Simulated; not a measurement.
# KMoF6, relaxed

Wanted: the geometry at rest of KMoF6 (a structure type of another compound, with these elements put in), relaxing the atoms in a fixed cell, and its electronic structure there.

All numbers below are computed with an electronic-structure code (DFT, PBE, no spin polarisation, plane waves, PAW).

## (1) The structure

Symmetry: Fm-3m, No. 225, cubic system. The conventional cell has a = 8.574 Å, b = 8.574 Å, c = 8.574 Å, α = 90.00°, β = 90.00°, γ = 90.00°. F (site symmetry 4mm) is surrounded by 1 Mo at 1.82 Å and 1 K at 2.47 Å. Around Mo (site symmetry m-3m) lie 6 F at 1.82 Å. K (site symmetry m-3m) has 6 F at 2.47 Å as nearest neighbours.

Its coordinates follow in the input file.

The first density is read from a saved solution for the starting cell.

## (2) The walk to rest

Contents of input.yaml:

```yaml
crystal:
  lattice:
    - [0.0, 4.287098, 4.287098]
    - [4.287098, 0.0, 4.287098]
    - [4.287098, 4.287098, 0.0]
  atoms:
    - { symbol: F, position: [0.788, 0.212, 0.212] }
    - { symbol: F, position: [0.212, 0.788, 0.212] }
    - { symbol: F, position: [0.212, 0.788, 0.788] }
    - { symbol: F, position: [0.788, 0.212, 0.788] }
    - { symbol: F, position: [0.212, 0.212, 0.788] }
    - { symbol: F, position: [0.788, 0.788, 0.212] }
    - { symbol: Mo, position: [0.0, 0.0, 0.0] }
    - { symbol: K, position: [0.5, 0.5, 0.5] }
  symmetry: { tolerance: 0.0003 }
kpoints:
  mp_grid: { grid: [5, 5, 5], shift: [0, 0, 0] }
magnetization:
  spin_polarized: false
scf:
  occupations: { method: methfessel_paxton, width: 0.0631 }
  lower_state_search: "off"
hamiltonian:
  pseudopotentials: { kind: paw }
  xc: pbe
basis:
  ecutwfc: 420
  fft_grid_basis: typed
relax:
  max_steps: 40
  f_tol: 0.03
output:
  forces: true
  stress: true
  eigenvalues: true
  bader: true
  populations: true
  elf: true
  write_potential: true
  volumetric_format: npy
  dos:
    e_range: [-12, 8]
    de: 0.05
    projected: { site_lists: { F: [F], K: [K], Mo: [Mo] } }
  write_density: true
checkpoint:
  read: saved_state
```

Run with:

```console
$ dft run input.yaml --threads 2 --pin off --max-ram 3584MiB --backend cpu --events-out ev --progress --plain --runs-dir out
```

What does the calculation give? Wanted: moves; energy gained; largest move; pressure left in the fixed cell; character; Bader charges.

The runs gave:

```
                                                 quantity                         value
                                                    moves                             2
                                            energy gained                 54.0 meV/atom
                                             largest move                    0.06 Å (F)
                     space group (0.01 Å), before / after                 Fm-3m / Fm-3m
                          pressure left in the fixed cell                       5.9 GPa
                                                character                         metal
density of states, mean within 0.25 eV of the Fermi level            12 per eV per cell
                                            Bader charges  F -0.62, Mo +2.83, K +0.90 e
```

In the fixed cell the largest move of an atom is 0.06 Å; the energy fell by 54.0 meV per atom. The fixed cell still holds a mean pressure of 5.9 GPa, so it would expand if let free. The run held to 48 symmetry operations, so a lower structure without them is not ruled out. Bands cross the Fermi level: a metal; within 0.25 eV of the Fermi level the density of states averages 12 per eV per cell, mostly Mo d (67 %) and F p (29 %), but it varies sharply: 27 at the Fermi level itself, on this mesh. Mo loses most charge (+2.83 e on average) and F gains most (-0.62 e).

Keep in mind: an odd count of electrons without spin polarisation forces a partly filled band; the exchange-correlation potential is rough where the density is thin; many states at the Fermi level without spin polarisation, so a magnetic state may lie lower; the SCF threshold is loose for a stress.

Timing: the run behind this (8 atoms in its input) took 29 s (wall time) on 2 threads (processor not recorded). The program was a development build.
